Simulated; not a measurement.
# S: what a guessed cell relaxes into, part 3 of 3

The task: take a trial cell of S to zero force and stress.

DFT PBE, scalar-relativistic, plane waves, PAW. The steps go on from the part before.

**4. Final relaxation**

The end of the coarse run is the new start.

File input.yaml:

```yaml
crystal:
  lattice:
    - [6.4887951933, -3.7463076516, 0.0]
    - [0.0, 7.4926153031, 0.0]
    - [0.0, 0.0, 23.8]
  atoms:
    - { symbol: S, position: [0.0, 0.6666666667, 0.2941176471] }
    - { symbol: S, position: [0.6666666667, 0.0, 0.2941176471] }
    - { symbol: S, position: [-0.1667084373, 0.3333333333, 0.2941176471] }
    - { symbol: S, position: [0.833375104, 0.833375104, 0.2941176471] }
    - { symbol: S, position: [0.3333333333, -0.1667084373, 0.2941176471] }
  periodic: [true, true, false]
basis:
  ecutwfc: 420
kpoints:
  mp_grid: { grid: [6, 6, 1] }
hamiltonian:
  xc: pbe
scf:
  occupations: { method: gaussian, width: 0.1 }
output:
  forces: true
  stress: true
  eigenvalues: true
relax:
  adjacent_minimum: "off"
  f_tol: 0.01
  max_steps: 80
  cell: { stress_2d_tol: 0.02 }
```

Command:

```bash
$ dft run input.yaml --threads 1 --pin off --max-ram 2048MiB --backend cpu --events-out ev --progress --plain --runs-dir out
```

Log (excerpt; [...] marks lines left out):

```text
Warning: RAYON_NUM_THREADS=1 ignored (pool sized by the plan → 1); use --threads N
[...]
Pseudopotentials: kind: paw
Pseudopotential: S, paw, valence charge 6, recommended cutoff 420 eV (normal), S.paw
Functional definition: PBE
[...]
Crystal: 5 atoms, lattice volume = 1157.109 Å³
Basis set: ecut = 420 eV, 22675 PW (Γ), exchange–correlation on 108×108×320 points (8 copies of the dense FFT grid, shifted against one another)
[...]
    - [2.8867736326317638e-11, 7.492615303118105, 0.0]
    - [0.0, 0.0, 23.8]
  atoms:
    - { symbol: S, position: [1.110223024447442e-17, 0.6666666666666666, 0.29411764710000005] }
    - { symbol: S, position: [0.6666666666666667, 0.0, 0.29411764710000005] }
    - { symbol: S, position: [-0.16670843730000004, 0.3333333333333333, 0.29411764710000005] }
    - { symbol: S, position: [0.8333751039666668, 0.8333751039666668, 0.29411764710000005] }
    - { symbol: S, position: [0.33333333333333337, -0.16670843730000004, 0.29411764710000005] }
```

Wall time 18 s (1 thread of Intel Xeon 6975P-C (Granite Rapids), shared host); peak memory 0.9 GiB.

Relaxation path:

```csv
step,energy from step 1 (eV/cell),largest force component (eV/Å),area (Å²)
1,0.0000,0.0001,48.618
2,0.0000,0.0001,48.618
```

Step 1 is the start. The plane-wave basis is chosen anew at step 2, where the geometry repeats and the energy can jump.

```
                                                 before            after
                                 a (Å)            7.493            7.493
                                 b (Å)            7.493            7.493
                                 γ (°)            120.0            120.0
                        area (Å²/atom)             9.72             9.72
thickness between outermost nuclei (Å)             0.00             0.00
                 shortest distance (Å)            2.163            2.163
                           layer group  p6/mmm (No. 80)  p6/mmm (No. 80)
```

**5. What came out**

What follows sums up all 3 parts. Changes of volume or cell count from the first structure of part 1.

```
                              quantity                                 value
symmetry at the end (tolerance 0.05 Å)           layer group p6/mmm (No. 80)
                          relaxed cell  a = 7.493 Å, b = 7.493 Å, γ = 120.0°
                                  area                          9.72 Å²/atom
    thickness between outermost nuclei                                0.00 Å
        energy over the standard state                         +0.59 eV/atom
                       gap on the mesh                          none (metal)
```

**Reading.** The symmetry goes from layer group p-62m (No. 79) to layer group p6/mmm (No. 80), and the area per atom grows by 62.5 % from the first guess. It lies above the element's standard state, so it is metastable at best. No finished test with a distortion of lower symmetry is shown, so the end may be a saddle point. Spin polarisation is off in the runs that give these values; a magnetic solution could lie lower.
